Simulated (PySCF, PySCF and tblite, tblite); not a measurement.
# C5H9GeN: a scan of pyramidal angle, part 4 of 4

PySCF and tblite. Atoms count from 0. Earlier steps stand in the parts before.

## Step 18: Couplings, coordinate held at 16.3: B3LYP/pcseg-1+pcJ-1

What the job is given:

```
{"job": {"kind": "j", "xc": "B3LYP", "basis": {"default": "pcseg-1", "H": "pcJ-1", "N": "pcJ-1"}, "nuclei": ["H", "N"], "every": 2, "pop": false}, "charge": 0, "multiplicity": 1}
C     -0.832395     2.600247    -0.097549
C     -0.306421     1.525209    -0.062653
C      0.271797     0.198124     0.060898
C      1.795990     0.301478     0.061102
C     -0.280916    -0.760293    -1.023311
Ge    -1.302528    -1.677521     0.408012
N     -0.225054    -0.497762     1.255885
H     -1.278407     3.548686    -0.148564
H      2.144405     0.723040    -0.879371
H      2.223476    -0.689627     0.195537
H      2.128510     0.942751     0.875088
H      0.510882    -1.348228    -1.481710
H     -0.838870    -0.248643    -1.803480
H     -1.009452    -3.101935     0.828829
H     -2.808730    -1.472030     0.488384
H     -0.174017    -0.015164     2.138487
```

Standard output:

```text
coarse grid: 60688 points
cycle   1  E = -2327.3038141896  dE =  2.654e-01  |g| = 6.051e-01  |ddm| = 4.231e+00
cycle   2  E = -2327.2159673869  dE =  8.785e-02  |g| = 8.527e-01  |ddm| = 1.428e+00
cycle   3  E = -2327.3875859245  dE = -1.716e-01  |g| = 1.610e-01  |ddm| = 9.441e-01
cycle   4  E = -2327.3929684566  dE = -5.383e-03  |g| = 5.682e-02  |ddm| = 2.003e-01
cycle   5  E = -2327.3935181197  dE = -5.497e-04  |g| = 3.284e-02  |ddm| = 6.836e-02
cycle   6  E = -2327.3937786906  dE = -2.606e-04  |g| = 5.161e-03  |ddm| = 3.129e-02
cycle   7  E = -2327.3937849679  dE = -6.277e-06  |g| = 1.849e-03  |ddm| = 7.433e-03
final grid: 128424 points
cycle   8  E = -2327.3937941098  dE =  1.107e-06  |g| = 2.822e-03  |ddm| = 5.940e-03
cycle   9  E = -2327.3937906307  dE =  3.479e-06  |g| = 4.658e-03  |ddm| = 8.347e-03
cycle  10  E = -2327.3937960131  dE = -5.382e-06  |g| = 7.427e-04  |ddm| = 5.286e-03
cycle  11  E = -2327.3937961504  dE = -1.372e-07  |g| = 8.152e-05  |ddm| = 6.678e-04
cycle  12  E = -2327.3937961521  dE = -1.716e-09  |g| = 1.268e-05  |ddm| = 9.226e-05
cycle  13  E = -2327.3937961521  dE = -3.456e-11  |g| = 3.945e-06  |ddm| = 1.784e-05
converged SCF energy = -2327.3937961521

Indirect spin-spin couplings (Hz)
  i      j    bonds     total        FC       PSO       DSO        SD
  6 N    7 H    4      0.565     0.592    -0.055     0.075    -0.046
  6 N    8 H    3     -6.594    -6.658    -0.045     0.120    -0.012
  6 N    9 H    3     -1.249    -1.175     0.065    -0.132    -0.007
  6 N   10 H    3     -1.104    -0.986    -0.048    -0.090     0.021
  6 N   11 H    3     -0.563    -0.557    -0.078     0.063     0.009
  6 N   12 H    3     -4.812    -4.864    -0.109     0.142     0.019
  6 N   13 H    2     -7.320    -7.626    -0.009     0.280     0.035
  6 N   14 H    2     -0.510    -0.827    -0.083     0.373     0.026
  6 N   15 H    1    -86.600   -83.378    -2.192    -0.600    -0.430
  7 H    8 H    5     -0.391    -0.079     0.452    -0.764         -
  7 H    9 H    5     -0.967    -0.526     0.884    -1.326         -
  7 H   10 H    5     -0.240     0.060     0.406    -0.706         -
  7 H   11 H    5     -0.584    -0.186     0.793    -1.191         -
  7 H   12 H    5     -0.190    -0.042     0.265    -0.413         -
  7 H   13 H    6     -1.032     0.071     0.507    -1.611         -
  8 H    9 H    2    -12.577   -12.283     2.017    -2.311         -
  8 H   10 H    2    -14.040   -13.758     2.026    -2.307         -
  8 H   11 H    4      0.459    -0.112    -0.526     1.098         -
  8 H   13 H    5     -0.958    -0.166     0.620    -1.412         -
  8 H   14 H    5     -1.251    -0.105     0.704    -1.850         -
  8 H   15 H    4     -0.672    -0.411     1.386    -1.647         -
  9 H   10 H    2    -12.831   -12.566     1.966    -2.231         -
  9 H   11 H    4      0.598    -0.311    -1.042     1.951         -
  9 H   12 H    4     -0.205     0.034     0.993    -1.233         -
  9 H   14 H    5     -1.749     0.074     0.610    -2.433         -
 10 H   11 H    4      0.798     1.020     1.093    -1.316         -
 10 H   13 H    5     -0.583     0.106     0.593    -1.282         -
 10 H   14 H    5     -1.189    -0.083     0.713    -1.820         -
 10 H   15 H    4      0.414    -0.107    -0.585     1.106         -
 11 H   12 H    2    -14.014   -14.495     1.935    -1.454         -
 11 H   13 H    3      0.267     1.000     0.074    -0.807         -
 11 H   14 H    3      1.697     4.479     0.807    -3.590         -
 11 H   15 H    4     -0.558    -0.118     2.001    -2.441         -
 12 H   13 H    3      0.457     3.176     0.782    -3.501         -
 12 H   14 H    3      0.234     0.796     0.068    -0.630         -
 12 H   15 H    4      3.701     4.213     1.862    -2.374         -
 13 H   14 H    2     39.596    43.270     0.470    -4.145         -
 13 H   15 H    3     -1.979    -0.695     1.145    -2.429         -
 14 H   15 H    3     -3.083    -1.914     0.853    -2.022         -
```

Wall time 51 s (1 thread of Intel Xeon Platinum 8488C, shared host); peak memory 1.1 GiB.

Key values: HOMO -6.27 eV, LUMO -0.13 eV; dipole 0.19 D.

## Step 19: The scan in numbers

What the job is given:

```
{"job": {"smiles": "C#CC1(C)[CH2][GeH2][NH]1", "charge": 0, "mult": 1, "motion": "pyramidal angle", "what": "nitrogen in a small ring", "atoms": [6], "drives": [{"terms": [["t", [15, 5, 2, 6], 0.3333333333333333], ["t", [5, 2, 15, 6], 0.3333333333333333], ["t", [2, 15, 5, 6], 0.3333333333333333]], "values": [-1.3, -1, -0.7, -0.35, 0, 0.35, 0.7, 1, 1.3], "scaled": true}], "study": "scan", "seed": 612, "jobs": [{"kind": "nmr", "xc": "PBE0", "basis": "pcSseg-1", "solvent": "cyclohexane", "every": 1}, {"kind": "j", "xc": "B3LYP", "basis": {"default": "pcseg-1", "H": "pcJ-1", "N": "pcJ-1"}, "nuclei": ["H", "N"], "every": 2}], "xc": "PBE0", "basis": "pcSseg-1", "kind": "scan"}, "charge": 0, "multiplicity": 1}
C     -0.838109     2.584721    -0.087094
C     -0.311485     1.509995    -0.049140
C      0.277711     0.187792     0.065649
C      1.800930     0.305970     0.052319
C     -0.278818    -0.766756    -1.019942
Ge    -1.303345    -1.675937     0.412736
N     -0.190377    -0.521360     1.270190
H     -1.284590     3.533044    -0.140048
H      2.135663     0.735183    -0.889714
H      2.238412    -0.681432     0.178964
H      2.134171     0.944983     0.867704
H      0.509503    -1.357768    -1.480295
H     -0.835185    -0.249788    -1.798162
H     -1.015434    -3.101906     0.827521
H     -2.806014    -1.457622     0.494940
H     -0.240632     0.019825     2.119797
```

Standard output:

```text
coordinate    xTB      DFT (kcal/mol)
   -29.50    0.414    0.687
   -22.90    0.170    0.998
   -16.20    0.169    1.245
    -8.10    0.300    1.517
     0.00    0.364    1.545
     8.20    0.273    1.344
    16.30    0.119    0.794
    23.00    0.000    0.294
    29.50    0.191    0.000
```

Shieldings (ppm) of atoms that vary much, hydrogens weighed ten times:

```tsv
coordinate (°)	DFT energy (kcal/mol)	N6	Ge5	H14	H13	H15
-29.5	0.69	207.8	1379	26.30	25.98	31.21
-22.9	1.00	210.6	1379	26.18	25.93	31.24
-16.2	1.25	213.4	1378	26.10	25.87	31.29
-8.1	1.52	215.5	1379	26.00	25.88	31.30
0.0	1.54	216.1	1380	25.90	25.94	31.30
8.2	1.34	213.7	1382	25.84	26.03	31.23
16.3	0.79	208.1	1382	25.78	26.17	31.09
23.0	0.29	205.9	1384	25.84	26.26	30.99
29.5	0.00	203.8	1387	25.89	26.36	30.86
```

Couplings (Hz) that vary most among those listed at every point:

```tsv
coordinate (°)	N6–H15	N6–H14	N6–H13	H11–H15	N6–H8	N6–H11
-29.5	-76.1	-9.3	0.9	4.9	-1.6	-5.9
-16.2	-86.8	-7.4	-0.5	3.9	-3.1	-5.2
0.0	-91.9	-3.8	-3.8	1.6	-5.0	-2.9
16.3	-86.6	-0.5	-7.3	-0.6	-6.6	-0.6
29.5	-76.7	0.8	-9.1	-1.5	-7.6	0.0
```

## Step 20: Summary of results

This closing draws on all 4 parts.

| quantity | value |
| --- | --- |
| energy range along the scan | DFT 1.54, xTB 0.41 kcal/mol |
| range of σ(N6) | 203.8 to 216.1 ppm |

In words: The coupling N6–H15 swings from -91.9 to -76.1 Hz along the coordinate. The DFT energy changes by 1.54 kcal/mol over the points computed, against kT of 0.59 kcal/mol at 298 K.
